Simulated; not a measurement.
# Zn3Co: a trial structure relaxed

Where does Zn3Co go from the start given, A15 type (Pm-3n, No. 223)?

Program: an electronic-structure code. Level of theory: DFT r2SCAN, scalar-relativistic, plane waves, PAW. These are calculated values, not measurements.

## Step 1: The structure to begin with

Symmetry: Pm-3n, No. 223, cubic system. Conventional cell: a = 4.704 Å, b = 4.704 Å, c = 4.704 Å, α = 90.00°, β = 90.00°, γ = 90.00°. Zn (site symmetry -4m2) has 2 Zn at 2.35 Å and 4 Co at 2.63 Å as nearest neighbours. Co (site symmetry m-3) has 12 Zn at 2.63 Å as nearest neighbours.

Structure file:

```xyz
8
Lattice="4.7043 0.0000 0.0000 0.0000 4.7043 0.0000 0.0000 0.0000 4.7043" Properties=species:S:1:pos:R:3 pbc="T T T"
Zn    0.0000    2.3521    1.1761
Zn    0.0000    2.3521    3.5282
Zn    1.1761    0.0000    2.3521
Zn    3.5282    0.0000    2.3521
Zn    2.3521    3.5282    0.0000
Zn    2.3521    1.1761    0.0000
Co    0.0000    0.0000    0.0000
Co    2.3521    2.3521    2.3521
```

## Step 2: Probe: one point at the start

The input, input.yaml:

```yaml
crystal:
  lattice:
    - [4.7042990399, 0.0, 0.0]
    - [0.0, 4.7042990399, 0.0]
    - [0.0, 0.0, 4.7042990399]
  atoms:
    - { symbol: Zn, position: [0.0, 0.5, 0.25] }
    - { symbol: Zn, position: [0.0, 0.5, 0.75] }
    - { symbol: Zn, position: [0.25, 0.0, 0.5] }
    - { symbol: Zn, position: [0.75, 0.0, 0.5] }
    - { symbol: Zn, position: [0.5, 0.75, 0.0] }
    - { symbol: Zn, position: [0.5, 0.25, 0.0] }
    - { symbol: Co, position: [0.0, 0.0, 0.0], spin: 3.0 }
    - { symbol: Co, position: [0.5, 0.5, 0.5], spin: 3.0 }
basis:
  ecutwfc: 500
kpoints:
  mp_grid: { grid: [4, 4, 4] }
hamiltonian:
  xc: r2scan
scf:
  occupations: { method: gaussian, width: 0.1 }
  lower_state_search: "off"
output:
  forces: true
  stress: true
  eigenvalues: true
  populations: true
magnetization:
  spin_polarized: true
```

Started as:

```console
$ dft run input.yaml --threads 1 --pin off --max-ram 2560MiB --backend cpu --events-out ev --progress --plain --runs-dir out
```

The program printed:

```text
Warning: RAYON_NUM_THREADS=1 ignored (pool sized by the plan → 1); use --threads N
Engine: dft, x86_64-unknown-linux-gnu
Pseudopotentials: kind: paw
Pseudopotential: Zn, paw, valence charge 12, recommended cutoff 500 eV (meta_gga), Zn.paw
Pseudopotential: Co, paw, valence charge 17, recommended cutoff 500 eV (meta_gga), Co.paw
Functional definition: r2SCAN
  parameter k0 = 0.174
  parameter k1 = 0.065
  parameter a1 = 4.9479
  exchange = r2scan_x(k0 = k0, k1 = k1, a1 = a1)
  correlation = r2scan_c
Crystal: 8 atoms, lattice volume = 104.108 Å³
Basis set: ecut = 500 eV, 2601 PW (Γ), exchange–correlation on 144×144×144 points (64 copies of the dense FFT grid, shifted against one another)
Bands: 68, of which v1, the nominal top of the filled ones, is band 53 counted from 1 (52 counted from 0)
Symmetry: 48 space group operations
Space group: Pm-3n (ITA 223), of the structure as read, at distance tolerance 4.7e-5 Å
Magnetic group: BNS 223.104 (UNI 1606), of the structure as read, at distance tolerance 4.7e-5 Å
k-points: 10 of 64
Non-local potential: Zn, projectors of the file, l = 0: 2, l = 1: 2, l = 2: 3, l = 3: 1
Non-local potential: Co, projectors of the file, l = 0: 3, l = 1: 2, l = 2: 3, l = 3: 1
PAW form: soft (Blöchl's): semilocal exchange-correlation on the pseudo side does not see the compensation charge
PAW frozen core: Zn, regenerated for the run's functional (the file was generated under x = pbe(κ = 0.804, μ = 0.2195149727645171), c = pbe(β = 0.06672455060314922))
PAW frozen core: Co, regenerated for the run's functional (the file was generated under x = pbe(κ = 0.804, μ = 0.2195149727645171), c = pbe(β = 0.06672455060314922))
PAW one-centre angular grid: Zn, 590 points (default); XC on 261 of its mesh's 2673 points in the sphere
PAW one-centre angular grid: Co, 590 points (default); XC on 160 Gauss nodes
Initial density: superposition of atomic densities (chi_scale 0.1, normalization cell)
Starting moments: Σ|m| = 6 μB on 2 of 8 sites
Initial wavefunctions: pseudopotential atomic-orbital guess
Functional: x = r2scan, c = r2scan; τ floored in thin density (d = 2e-4 eV/Å³)
SCF iter   1: F=-30176.595594 eV  HF=-30219.224312 eV  |F-HF|=4.26e1  |Δ(HF+E_count)|=         —  Δρ=2.30e-1 (↑4.00e-2 ↓2.30e-1)  dr2=4.98e1  dr2_τ=2.57e-1  dr2_m=1.43e1  M=1.784 μB ∫|m|=2.041 μB  β_m=0.30  ethr=3.10e-3  ⟨swp⟩=6.7  Hψ=5522  notcnv=0  defer=14
preconditioner: auto → Kerker (q_TF=auto, 2.736 Å⁻¹)  [metal: Δε(μ)=0.021 eV  Ē_g=11.248 eV  σ=0.100 eV  W_gap=0.12  n_scr=32 (ndim 8)  ℏωp=34.5 eV  f_vac=0.000  D(μ)=5.08/eV (n_scr^D=32)]
spin=Collinear: Kerker preconditioning applied to the charge; magnetization (m = ρ↑ − ρ↓) channel mixes plain (no charge-response kernel on spin).
SCF iter   2: F=-30203.633417 eV  HF=-30216.225373 eV  |F-HF|=1.26e1  |Δ(HF+E_count)|=    3.00e0  Δρ=1.03e-1 (↑1.03e-1 ↓5.60e-2)  dr2=1.39e1  dr2_τ=1.33e-1  dr2_m=6.81e-1  M=4.771 μB ∫|m|=5.227 μB  β_m=0.30  ethr=3.10e-3  ⟨swp⟩=3.8  Hψ=3024  notcnv=0  defer=166  κ⁻¹=1.0e0(r=1)
SCF iter   3: F=-30213.007511 eV  HF=-30215.070085 eV  |F-HF|=2.06e0  |Δ(HF+E_count)|=    1.16e0  Δρ=9.46e-2 (↑6.06e-2 ↓9.46e-2)  dr2=3.88e0  dr2_τ=1.83e-1  dr2_m=5.52e0  M=2.770 μB ∫|m|=3.624 μB  β_m=0.58  ethr=3.10e-3  ⟨swp⟩=3.0  Hψ=2954  notcnv=0  defer=156
Mixer restart at iter 3: flushing history
spin-set hold released at iteration 3 (the charge has settled, or the pull on large starting moments outlasts its swing): the magnetisation degrees of freedom join the quasi-Newton model from the next iteration; the mixer history was flushed
SCF iter   4: F=-30215.135545 eV  HF=-30215.247556 eV  |F-HF|=1.12e-1  |Δ(HF+E_count)|=   1.77e-1  Δρ=3.69e-2 (↑3.69e-2 ↓1.79e-2)  dr2=8.31e-1  dr2_τ=3.40e-2  dr2_m=5.02e-1  M=3.176 μB ∫|m|=3.882 μB  β_m=1.20  ethr=3.10e-3  ⟨swp⟩=2.0  Hψ=1783  notcnv=0  defer=153  κ⁻¹=1.0e0(r=1)
SCF iter   5: F=-30214.290068 eV  HF=-30215.308579 eV  |F-HF|=1.02e0  |Δ(HF+E_count)|=   6.10e-2  Δρ=2.93e-2 (↑1.01e-2 ↓2.93e-2)  dr2=1.74e0  dr2_τ=6.04e-3  dr2_m=2.30e-1  M=2.625 μB ∫|m|=3.428 μB  β_m=1.20  ethr=7.84e-4  ⟨swp⟩=2.6  Hψ=2305  notcnv=0  defer=153  κ⁻¹=1.5e-1(r=2)
SCF iter   6: F=-30215.258814 eV  HF=-30215.375599 eV  |F-HF|=1.17e-1  |Δ(HF+E_count)|=   6.70e-2  Δρ=1.26e-2 (↑1.07e-2 ↓1.26e-2)  dr2=4.93e-1  dr2_τ=1.93e-3  dr2_m=7.00e-2  M=2.637 μB ∫|m|=3.467 μB  β_m=1.20  ethr=7.84e-4  ⟨swp⟩=1.6  Hψ=1640  notcnv=0  defer=153  κ⁻¹=4.5e-3(r=3)
SCF iter   7: F=-30215.335097 eV  HF=-30215.560684 eV  |F-HF|=2.26e-1  |Δ(HF+E_count)|=   1.85e-1  Δρ=1.50e-2 (↑9.05e-3 ↓1.50e-2)  dr2=3.80e-1  dr2_τ=2.47e-3  dr2_m=1.92e-2  M=2.533 μB ∫|m|=3.192 μB  β_m=1.20  ethr=4.65e-4  ⟨swp⟩=2.5  Hψ=2697  notcnv=0  defer=148  κ⁻¹=3.0e-4(r=4)
SCF iter   8: F=-30215.553288 eV  HF=-30215.559162 eV  |F-HF|=5.87e-3  |Δ(HF+E_count)|=   1.52e-3  Δρ=5.41e-3 (↑2.45e-3 ↓5.41e-3)  dr2=3.43e-2  dr2_τ=2.09e-4  dr2_m=3.51e-3  M=2.516 μB ∫|m|=3.052 μB  β_m=1.20  ethr=3.59e-4  ⟨swp⟩=1.9  Hψ=1760  notcnv=0  defer=148  κ⁻¹=2.9e-4(r=5)
SCF iter   9: F=-30215.557061 eV  HF=-30215.560953 eV  |F-HF|=3.89e-3  |Δ(HF+E_count)|=   1.79e-3  Δρ=2.16e-3 (↑1.64e-3 ↓2.16e-3)  dr2=8.24e-3  dr2_τ=1.19e-4  dr2_m=3.79e-4  M=2.502 μB ∫|m|=2.992 μB  β_m=1.20  ethr=3.24e-5  ⟨swp⟩=2.0  Hψ=2041  notcnv=0  defer=148  κ⁻¹=6.8e-5(r=6)
SCF iter  10: F=-30215.560805 eV  HF=-30215.560942 eV  |F-HF|=1.37e-4  |Δ(HF+E_count)|=   1.08e-5  Δρ=1.70e-3 (↑6.19e-4 ↓1.70e-3)  dr2=3.62e-3  dr2_τ=2.38e-5  dr2_m=4.00e-4  M=2.475 μB ∫|m|=2.989 μB  β_m=1.20  ethr=7.78e-6  ⟨swp⟩=2.1  Hψ=1793  notcnv=0  defer=148  κ⁻¹=5.2e-5(r=7)
SCF iter  11: F=-30215.558349 eV  HF=-30215.561802 eV  |F-HF|=3.45e-3  |Δ(HF+E_count)|=   8.60e-4  Δρ=2.68e-3 (↑6.63e-4 ↓2.68e-3)  dr2=8.34e-3  dr2_τ=2.54e-5  dr2_m=1.12e-3  M=2.452 μB ∫|m|=2.961 μB  β_m=1.20  ethr=3.42e-6  ⟨swp⟩=2.0  Hψ=1687  notcnv=0  defer=148  κ⁻¹=2.2e-6(r=8)
SCF iter  12: F=-30215.561679 eV  HF=-30215.562442 eV  |F-HF|=7.63e-4  |Δ(HF+E_count)|=   6.41e-4  Δρ=1.44e-3 (↑3.21e-4 ↓1.44e-3)  dr2=1.74e-3  dr2_τ=6.23e-6  dr2_m=5.40e-4  M=2.444 μB ∫|m|=2.947 μB  β_m=1.20  ethr=3.42e-6  ⟨swp⟩=1.5  Hψ=1370  notcnv=0  defer=148  κ⁻¹=4.7e-6(r=8)
SCF iter  13: F=-30215.562365 eV  HF=-30215.562490 eV  |F-HF|=1.25e-4  |Δ(HF+E_count)|=   4.82e-5  Δρ=4.85e-4 (↑4.85e-4 ↓3.88e-4)  dr2=4.13e-4  dr2_τ=3.20e-6  dr2_m=8.25e-6  M=2.428 μB ∫|m|=2.927 μB  β_m=1.20  ethr=1.64e-6  ⟨swp⟩=2.1  Hψ=2179  notcnv=0  defer=148  κ⁻¹=7.7e-6(r=8)
SCF iter  14: F=-30215.562618 eV  HF=-30215.562594 eV  |F-HF|=2.44e-5  |Δ(HF+E_count)|=   1.03e-4  Δρ=1.87e-4 (↑1.52e-4 ↓1.87e-4)  dr2=6.40e-5  dr2_τ=1.80e-7  dr2_m=6.44e-7  M=2.427 μB ∫|m|=2.920 μB  β_m=1.20  ethr=3.90e-7  ⟨swp⟩=2.0  Hψ=2291  notcnv=0  defer=148  κ⁻¹=1.4e-6(r=8)
SCF iter  15: F=-30215.562646 eV  HF=-30215.562633 eV  |F-HF|=1.37e-5  |Δ(HF+E_count)|=   3.86e-5  Δρ=1.53e-4 (↑1.51e-4 ↓1.53e-4)  dr2=4.80e-6  dr2_τ=3.87e-7  dr2_m=1.97e-5  M=2.423 μB ∫|m|=2.914 μB  β_m=1.20  ethr=6.04e-8  ⟨swp⟩=2.0  Hψ=2278  notcnv=0  defer=148  κ⁻¹=1.1e-5(r=8)
SCF iter  16: F=-30215.562658 eV  HF=-30215.562651 eV  |F-HF|=7.11e-6  |Δ(HF+E_count)|=   1.80e-5  Δρ=4.21e-5 (↑4.21e-5 ↓2.95e-5)  dr2=1.61e-6  dr2_τ=3.27e-8  dr2_m=5.89e-7  M=2.417 μB ∫|m|=2.906 μB  β_m=1.20  ethr=4.53e-9  ⟨swp⟩=2.2  Hψ=2308  notcnv=0  defer=148  κ⁻¹=1.0e-5(r=8)
SCF iter  17: F=-30215.562663 eV  HF=-30215.562657 eV  |F-HF|=6.59e-6  |Δ(HF+E_count)|=   6.27e-6  Δρ=4.21e-5 (↑3.43e-5 ↓4.21e-5)  dr2=4.24e-7  dr2_τ=1.99e-8  dr2_m=9.93e-7  M=2.416 μB ∫|m|=2.904 μB  β_m=1.20  ethr=1.52e-9  ⟨swp⟩=2.0  Hψ=2291  notcnv=0  defer=148  κ⁻¹=7.8e-6(r=8)
SCF iter  18: F=-30215.562668 eV  HF=-30215.562666 eV  |F-HF|=2.43e-6  |Δ(HF+E_count)|=   9.12e-6  Δρ=6.80e-5 (↑1.32e-5 ↓6.80e-5)  dr2=3.69e-6  dr2_τ=1.55e-8  dr2_m=1.06e-6  M=2.413 μB ∫|m|=2.899 μB  β_m=1.20  ethr=4.00e-10  ⟨swp⟩=3.0  Hψ=2467  notcnv=0  defer=148  κ⁻¹=2.0e-6(r=8)
SCF iter  19: F=-30215.562671 eV  HF=-30215.562668 eV  |F-HF|=2.82e-6  |Δ(HF+E_count)|=   1.90e-6  Δρ=4.52e-5 (↑1.70e-5 ↓4.52e-5)  dr2=1.06e-6  dr2_τ=9.19e-9  dr2_m=6.92e-7  M=2.412 μB ∫|m|=2.898 μB  β_m=1.20  ethr=4.00e-10  ⟨swp⟩=2.1  Hψ=2205  notcnv=0  defer=148  κ⁻¹=1.0e-6(r=8)
SCF iter  20: F=-30215.562674 eV  HF=-30215.562673 eV  |F-HF|=9.97e-7  |Δ(HF+E_count)|=   5.22e-6  Δρ=3.32e-5 (↑1.02e-5 ↓3.32e-5)  dr2=6.70e-7  dr2_τ=5.13e-9  dr2_m=4.02e-7  M=2.410 μB ∫|m|=2.894 μB  β_m=1.20  ethr=4.00e-10  ⟨swp⟩=2.5  Hψ=2380  notcnv=0  defer=148  κ⁻¹=1.4e-6(r=8)
SCF iter  21: F=-30215.562676 eV  HF=-30215.562675 eV  |F-HF|=5.02e-7  |Δ(HF+E_count)|=   2.20e-6  Δρ=1.12e-5 (↑5.99e-6 ↓1.12e-5)  dr2=5.79e-8  dr2_τ=9.43e-10  dr2_m=5.43e-8  M=2.408 μB ∫|m|=2.891 μB  β_m=1.20  ethr=9.43e-11  ⟨swp⟩=10.5  Hψ=8421  notcnv=0  κ⁻¹=1.6e-5(r=8)
SCF iter  22: F=-30215.562676 eV  HF=-30215.562676 eV  |F-HF|=1.77e-7  |Δ(HF+E_count)|=   7.69e-7  Δρ=1.01e-5 (↑4.07e-6 ↓1.01e-5)  dr2=5.05e-8  dr2_τ=3.87e-10  dr2_m=3.74e-8  M=2.407 μB ∫|m|=2.889 μB  β_m=1.20  ethr=5.47e-11  ⟨swp⟩=5.5  Hψ=5466  notcnv=0  κ⁻¹=1.8e-5(r=8)
SCF iter  23: F=-30215.562676 eV  HF=-30215.562676 eV  |F-HF|=4.18e-8  |Δ(HF+E_count)|=   3.43e-7  Δρ=3.40e-6 (↑3.07e-6 ↓3.40e-6)  dr2=5.47e-9  dr2_τ=7.05e-11  dr2_m=5.54e-9  M=2.406 μB ∫|m|=2.888 μB  ethr=4.76e-11  ⟨swp⟩=5.0  Hψ=5232  notcnv=0
SCF 1 converged in 23 iterations: F = -30215.562676 eV  dr2 = 5.47e-9
this state was not tested for a lower state beside it, because the mixer in use, unlike msr1, does not test its closes by its own steps (another_mixer; see scf.mixing.algorithm and scf.lower_state_search)
SCF converged after 23 iterations
Magnetization: 2.4065 μB (54.2032 up, 51.7968 down)
Absolute magnetization: 2.9052 μB (∫|ρ↑−ρ↓|, with the PAW one-centre terms)
Spin contamination: 0.1864 ħ² per cell (⟨S²⟩ above its minimum at these occupations)
Per-site moments (μB) at R_I (Å): [(-0.011186289783143916, 0.970261676979375), (-0.011186289783144246, 0.970261676979375), (-0.011186289783143698, 0.970261676979375), (-0.01118628978314406, 0.970261676979375), (-0.011186289783143977, 0.970261676979375), (-0.011186289783144183, 0.970261676979375), (1.2908231683937514, 1.084785532844413), (1.2908231683937503, 1.084785532844413)]
Free energy (F): -30215.562676 eV
Harris-Foulkes:  -30215.562676 eV  (|F-HF|=4.18e-8)
Internal energy: -30215.523698 eV  (E = F + TS)
E sigma→0 (E₀):  -30215.543187 eV
Entropy (-TS):   -0.038979 eV (-4.872 meV/atom)
Fermi energy:    13.462159 eV
--- Per-component energies (eV) ---
  E_band       = -238.850806
  E_kinetic    = 1697.191831
  E_local      = -15180.685085  (includes V_loc(G=0)·N_el)
  E_nonlocal   = 4606.788717
  E_hartree    = 6414.490355
  E_xc         = -1063.898076
  E_vxc        = -790.372480  (∫ρ·V_xc dr)
  E_paw        = -14130.937229  (= ΣΔE_a)
  E_vpaw       = -3449.607221  (= ΣTr[D̂ρ^β])
  E_aug_tail   = -0.000096  (compensation charges beyond the density's cutoff)
  E_vtau       = 48.848729  (kinetic-family band-sum trace: ∫τ·v_τ [+ j·A + Jᵃ·Aᵃ] dr)
  E_ewald      = -12556.787990
  E_core_change = -1.686125  (= ΣΔE_core)
  E_smearing   = -0.038979  (= −TS)
  E_closure    = 0.000000  (closes the sum)
  Σ components = -30215.562676   (vs F -30215.562676, Δ=0.00e0)
--- Forces (eV/Å), atoms counted from 1 ---
  atom   1  Zn    -0.00000000     0.00000000     0.00000000
  atom   2  Zn     0.00000000     0.00000000     0.00000000
  atom   3  Zn     0.00000000    -0.00000000     0.00000000
  atom   4  Zn     0.00000000     0.00000000     0.00000000
  atom   5  Zn     0.00000000    -0.00000000    -0.00000000
  atom   6  Zn    -0.00000000     0.00000000     0.00000000
  atom   7  Co     0.00000000    -0.00000000     0.00000000
  atom   8  Co     0.00000000    -0.00000000     0.00000000
  max |Σ_I F_I| component: 2.31e-18 eV/Å
--- Stress (GPa, compression-positive) ---
        0.105010      -0.000000       0.000000
        0.000000       0.105010       0.000000
        0.000000      -0.000000       0.105010
  P = ⅓ Tr σ = 0.1050 GPa (1.050 kbar)
--- Band table (eV; the first three rows and the last of 20) ---
  k-point 0 ↑: bands = ["-85.4796", "-85.4795", "-47.3391", "-47.3391", "-47.3391", "-47.3387", "-47.3387", "-47.3387", "2.3909", "4.4826", "4.4826", "4.8566", "4.9200", "4.9200", "4.9200", "5.2658", "5.3005", "5.3005", "5.3005", "5.4704", "5.6522", "5.6522", "5.6522", "5.6665", "5.6665", "6.0733", "6.0733", "6.0733", "6.2444", "6.2444", "6.2444", "6.2547", "6.2547", "6.2873", "6.2873", "6.2873", "6.2878", "6.2878", "6.2878", "8.7228", "8.7228", "10.3431", "10.3431", "10.3431", "10.9837", "10.9837", "10.9837", "11.2630", "11.2630", "11.3816", "11.3816", "11.3816", "12.1616", "13.5736", "13.5736", "17.1639", "17.1639", "18.0965", "18.0965", "18.0965", "18.4777", "18.4777", "18.4777", "19.3382", "19.3382", "19.3382", "21.6039", "24.2300"]
  k-point 1 ↑: bands = ["-85.4796", "-85.4795", "-47.3391", "-47.3391", "-47.3391", "-47.3388", "-47.3388", "-47.3388", "2.8357", "4.4204", "4.6407", "4.8546", "4.9641", "4.9796", "4.9796", "5.1616", "5.3706", "5.3706", "5.4267", "5.5077", "5.5462", "5.5462", "5.6447", "5.6586", "5.7513", "5.9896", "6.0068", "6.0068", "6.0140", "6.0891", "6.0891", "6.1735", "6.1948", "6.2877", "6.2877", "6.3299", "6.3413", "6.4516", "6.4516", "7.1737", "8.9970", "10.2809", "10.2809", "10.3002", "11.0120", "11.0120", "11.0394", "11.0599", "11.3394", "11.4275", "11.8881", "11.8881", "12.7707", "13.5205", "14.9423", "15.1112", "15.7205", "15.7205", "16.0090", "18.8448", "18.8448", "19.2208", "19.6957", "21.6192", "22.3778", "22.4811", "22.4811", "22.5867"]
  k-point 2 ↑: bands = ["-85.4796", "-85.4796", "-47.3390", "-47.3390", "-47.3389", "-47.3389", "-47.3389", "-47.3389", "3.9253", "3.9253", "4.7876", "4.7876", "5.0541", "5.0541", "5.1087", "5.1087", "5.4209", "5.4209", "5.4719", "5.4719", "5.5223", "5.5223", "5.5910", "5.5910", "5.8022", "5.8022", "5.8048", "5.8048", "5.9758", "5.9758", "6.0676", "6.0676", "6.1414", "6.1414", "6.2913", "6.2913", "6.3560", "6.3560", "6.5389", "6.5389", "9.7327", "9.7327", "10.2431", "10.2431", "11.0056", "11.0056", "11.2166", "11.2166", "11.4797", "11.4797", "12.8526", "12.8526", "12.9941", "12.9941", "13.8345", "13.8345", "14.3062", "14.3062", "19.7728", "19.7728", "20.1282", "20.1282", "20.4364", "20.4364", "20.8030", "20.8030", "21.1190", "21.1190"]
  k-point 9 ↓: bands = ["-83.5826", "-83.5826", "-45.4617", "-45.4617", "-45.4617", "-45.4617", "-45.4617", "-45.4617", "5.2977", "5.2977", "5.2977", "5.2977", "5.2977", "5.2977", "5.3965", "5.3965", "5.4470", "5.4470", "5.4470", "5.4470", "5.4470", "5.4470", "5.6092", "5.6092", "5.6092", "5.6092", "5.6624", "5.6624", "5.6624", "5.6624", "5.6624", "5.6624", "6.1035", "6.1035", "6.1035", "6.1035", "6.1035", "6.1035", "8.2454", "8.2454", "8.2454", "8.2454", "8.2454", "8.2454", "9.7292", "9.7292", "12.7158", "12.7158", "12.7158", "12.7158", "13.6021", "13.6021", "13.6021", "13.6021", "13.6021", "13.6021", "22.8605", "22.8605", "22.8605", "22.8605", "22.8605", "22.8605", "23.4406", "23.4406", "23.4406", "23.4406", "23.4406", "23.4406"]
--- Löwdin populations: 8 sites ---
  site symbol       q [e]    m [muB]
     0     Zn     11.2822    -0.0055
     1     Zn     11.2822    -0.0055
     2     Zn     11.2822    -0.0055
     3     Zn     11.2822    -0.0055
     4     Zn     11.2822    -0.0055
     5     Zn     11.2822    -0.0055
     6     Co     17.4416     1.2326
     7     Co     17.4416     1.2326
  spilling = 0.032301 (of n_electrons = 106.000000)
```

Run time: 26 s. Hardware: 1 thread of Intel Xeon 6975P-C (Granite Rapids), shared host; peak memory 0.73 GiB.

Per atom:

```tsv
atom	moment in the atom's sphere (μB)	Löwdin electrons
Zn1	-0.01	11.28
Zn2	-0.01	11.28
Zn3	-0.01	11.28
Zn4	-0.01	11.28
Zn5	-0.01	11.28
Zn6	-0.01	11.28
Co7	1.29	17.44
Co8	1.29	17.44
```

The Löwdin counts miss 3.42 of the 106 electrons, which the atomic orbitals do not span, so they are no charges.

Read-out: pressure 0.1 GPa, largest force 0.00 eV/Å, gap on this mesh none (metal). By this gap the next run takes a mesh of 8×8×8.

(Continued in part 2 of 2.)
